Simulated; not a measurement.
# NaTiPt3: from a guess to a relaxed structure, part 2 of 2

The task: take a trial cell of NaTiPt3 to zero force and stress.

DFT PBE, scalar-relativistic, plane waves, PAW.

### 4 Spin check on a coarse mesh

input.yaml

```yaml
crystal:
  lattice:
    - [4.7674198609, 0.0, 0.0]
    - [0.0, 4.7674198609, 0.0]
    - [0.0, 0.0, 4.7674198609]
  atoms:
    - { symbol: Na, position: [0.0, 0.0, 0.0] }
    - { symbol: Ti, position: [0.5, 0.5, 0.5], spin: 1.0 }
    - { symbol: Pt, position: [0.0, 0.5, 0.5] }
    - { symbol: Pt, position: [0.5, 0.0, 0.5] }
    - { symbol: Pt, position: [0.5, 0.5, 0.0] }
basis:
  ecutwfc: 420
kpoints:
  mp_grid: { grid: [4, 4, 4] }
hamiltonian:
  xc: pbe
scf:
  occupations: { method: gaussian, width: 0.1 }
  lower_state_search: "off"
output:
  forces: true
  stress: true
  eigenvalues: true
  populations: true
magnetization:
  spin_polarized: true
```

Started as:

```sh
$ dft run input.yaml --threads 1 --pin off --max-ram 2048MiB --backend cpu --events-out ev --progress --plain --runs-dir out
```

Output (excerpt; [...] marks lines left out):

```text
[...]
SCF converged after 16 iterations
Magnetization: 0.0000 μB (37.5000 up, 37.5000 down)
Absolute magnetization: 0.0000 μB (∫|ρ↑−ρ↓|, with the PAW one-centre terms)
Spin contamination: 0.0000 ħ² per cell (⟨S²⟩ above its minimum at these occupations)
Per-site moments (μB) at R_I (Å): [(1.93720816429031e-7, 1.3905684013673996), (9.570639037463776e-8, 0.9832803463106249), (5.1398322671434075e-6, 0.9832803463106249), (5.139832267044393e-6, 0.9832803463106249), (5.139832267097188e-6, 0.9832803463106249)]
Free energy (F): -41554.044563 eV
[...]
E sigma→0 (E₀):  -41554.033244 eV
Entropy (-TS):   -0.022638 eV (-4.528 meV/atom)
Fermi energy:    11.190253 eV
[...]
--- Forces (eV/Å), atoms counted from 1 ---
  atom   1  Na     0.00000000     0.00000000     0.00000000
  atom   2  Ti     0.00000000     0.00000000    -0.00000000
  atom   3  Pt     0.00000000     0.00000000     0.00000000
  atom   4  Pt     0.00000000    -0.00000000     0.00000000
  atom   5  Pt     0.00000000    -0.00000000    -0.00000000
[...]
--- Stress (GPa, compression-positive) ---
        0.125459       0.000000       0.000000
        0.000000       0.125459       0.000000
        0.000000       0.000000       0.125459
  P = ⅓ Tr σ = 0.1255 GPa (1.255 kbar)
--- Band table (eV; the first three rows and the last of 20) ---
[...]
--- Löwdin populations: 5 sites ---
  site symbol       q [e]    m [muB]
     0     Na      8.5455    -0.0000
     1     Ti     11.7325     0.0000
     2     Pt     18.1314     0.0000
     3     Pt     18.1314     0.0000
     4     Pt     18.1314     0.0000
  spilling = 0.004370 (of n_electrons = 75.000000)
```

It took 8.7 s on 1 thread of Arm Neoverse V2, shared host; peak memory 0.4 GiB.

Site by site:

| atom | Löwdin electrons |
| --- | --- |
| Na1 | 8.55 |
| Ti2 | 11.73 |
| Pt3 | 18.13 |
| Pt4 | 18.13 |
| Pt5 | 18.13 |

The Löwdin counts miss 0.33 of the 75 electrons, which the atomic orbitals do not span, so they are no charges.

The same cell is solved with trial moments on Ti. The largest site moment that stays is 0.00 μB and the cell's total 0.00 μB. The workflow keeps spin only above 0.25 μB on a site, so the next run goes without spin.

### 5 Relaxation on the finer mesh

The end of the coarse run is made exact in the group found at a tolerance of 0.06 Å and reduced to its primitive cell.

input.yaml

```yaml
crystal:
  lattice:
    - [4.7674198609, 0.0, 0.0]
    - [0.0, 4.7674198609, 0.0]
    - [0.0, 0.0, 4.7674198609]
  atoms:
    - { symbol: Na, position: [0.0, 0.0, 0.0] }
    - { symbol: Ti, position: [0.5, 0.5, 0.5] }
    - { symbol: Pt, position: [0.0, 0.5, 0.5] }
    - { symbol: Pt, position: [0.5, 0.0, 0.5] }
    - { symbol: Pt, position: [0.5, 0.5, 0.0] }
basis:
  ecutwfc: 420
kpoints:
  mp_grid: { grid: [8, 8, 8] }
hamiltonian:
  xc: pbe
scf:
  occupations: { method: gaussian, width: 0.1 }
output:
  forces: true
  stress: true
  eigenvalues: true
relax:
  adjacent_minimum: "off"
  f_tol: 0.01
  max_steps: 80
  cell: { stress_tol: 0.05 }
```

Started as:

```sh
$ dft run input.yaml --threads 1 --pin off --max-ram 2048MiB --backend cpu --events-out ev --progress --plain --runs-dir out
```

Output (excerpt; [...] marks lines left out):

```text
Warning: RAYON_NUM_THREADS=1 ignored (pool sized by the plan → 1); use --threads N
[...]
Pseudopotentials: kind: paw
Pseudopotential: Na, paw, valence charge 9, recommended cutoff 420 eV (normal), Na.paw
Pseudopotential: Ti, paw, valence charge 12, recommended cutoff 420 eV (normal), Ti.paw
Pseudopotential: Pt, paw, valence charge 18, recommended cutoff 420 eV (normal), Pt.paw
Functional definition: PBE
[...]
Crystal: 5 atoms, lattice volume = 108.355 Å³
Basis set: ecut = 420 eV, 2103 PW (Γ), exchange–correlation on 64×64×64 points (8 copies of the dense FFT grid, shifted against one another)
Bands: 45, of which v1, the nominal top of the filled ones, is band 38 counted from 1 (37 counted from 0)
Symmetry: 48 space group operations
Space group: Pm-3m (ITA 221), of the structure as read, at distance tolerance 4.8e-5 Å
k-points: 35 of 512
[...]
       -0.000401       0.000000       0.000000
        0.000000      -0.000401      -0.000000
        0.000000      -0.000000      -0.000401
  P = ⅓ Tr σ = -0.0004 GPa (-0.004 kbar)
--- Band table (eV; the first three rows and the last of 35) ---
[...]
--- Relaxed structure (2 steps of the walk, 2 accepted, 1 SCFs on fresh bases) ---
  F+E_penalty+E_count = -41554.13116177 eV   max|allowed force component| = 5.982e-29 eV/Å   (the final SCF, on the basis selected at the relaxed cell)
  cell:  # Å, volume = 108.2774 Å³
    - [4.766277012939257, -2.407412430484045e-35, 8.024708101613482e-36]
    - [-4.012354050806741e-35, 4.766277012939257, 2.0061770254033706e-36]
    - [1.6049416203226965e-35, 2.0061770254033706e-36, 4.766277012939257]
  atoms:
    - { symbol: Na, position: [-1.0520245142750242e-38, 2.9588189463985053e-38, -5.917637892797013e-39] }
    - { symbol: Ti, position: [0.5, 0.5, 0.5] }
    - { symbol: Pt, position: [3.0508710913975694e-37, 0.5, 0.5] }
    - { symbol: Pt, position: [0.5, -1.5451610053414426e-37, 0.5] }
    - { symbol: Pt, position: [0.5, 0.5, -1.9067944321234725e-38] }
```

It took 21 s on 1 thread of Arm Neoverse V2, shared host; peak memory 0.44 GiB.

Step by step:

```csv
step,E - E(step 1) (eV/cell),largest force component (eV/Å),pressure (GPa),volume (Å³)
1,0.0000,0.0000,-0.06,108.36
2,0.0000,0.0000,0.00,108.28
3,0.0000,0.0000,0.00,108.28
```

Step 1 is the start. Step 3 repeats the geometry before it on a plane-wave basis chosen anew for that cell, so its energy need not be comparable with the rows above.

|  | before | after | change |
| --- | --- | --- | --- |
| a (Å) | 4.767 | 4.766 | 0.0 % |
| b (Å) | 4.767 | 4.766 | 0.0 % |
| c (Å) | 4.767 | 4.766 | 0.0 % |
| volume (Å³/atom) | 21.67 | 21.66 | -0.1 % |
| shortest distance (Å) | 2.384 | 2.383 | 0.0 % |
| space group (0.01 Å) | Pm-3m | Pm-3m | same |

Forces and stress were held to the start's 48 operations: a distortion of lower symmetry was not tested.

### 6 What came out

The summary covers parts 1 to 2. Changes of volume or cell count from the first structure of part 1.

```
                              quantity                                                                      value
symmetry at the end (tolerance 0.05 Å)                                                space group Pm-3m (No. 221)
                     conventional cell  a = 4.766 Å, b = 4.766 Å, c = 4.766 Å, α = 90.00°, β = 90.00°, γ = 90.00°
                                volume                                                              21.66 Å³/atom
              energy over the elements                                                              +0.20 eV/atom
                       gap on the mesh                                                               none (metal)
```

In words: The space group Pm-3m (No. 221) is kept, and the volume per atom grows by 35.3 % from the first guess. The formation energy is positive, so the separate elements lie lower. No finished test with a distortion of lower symmetry is shown, so the end may be a saddle point. Spin-orbit coupling is left out for Pt. Other magnetic orders were not searched.
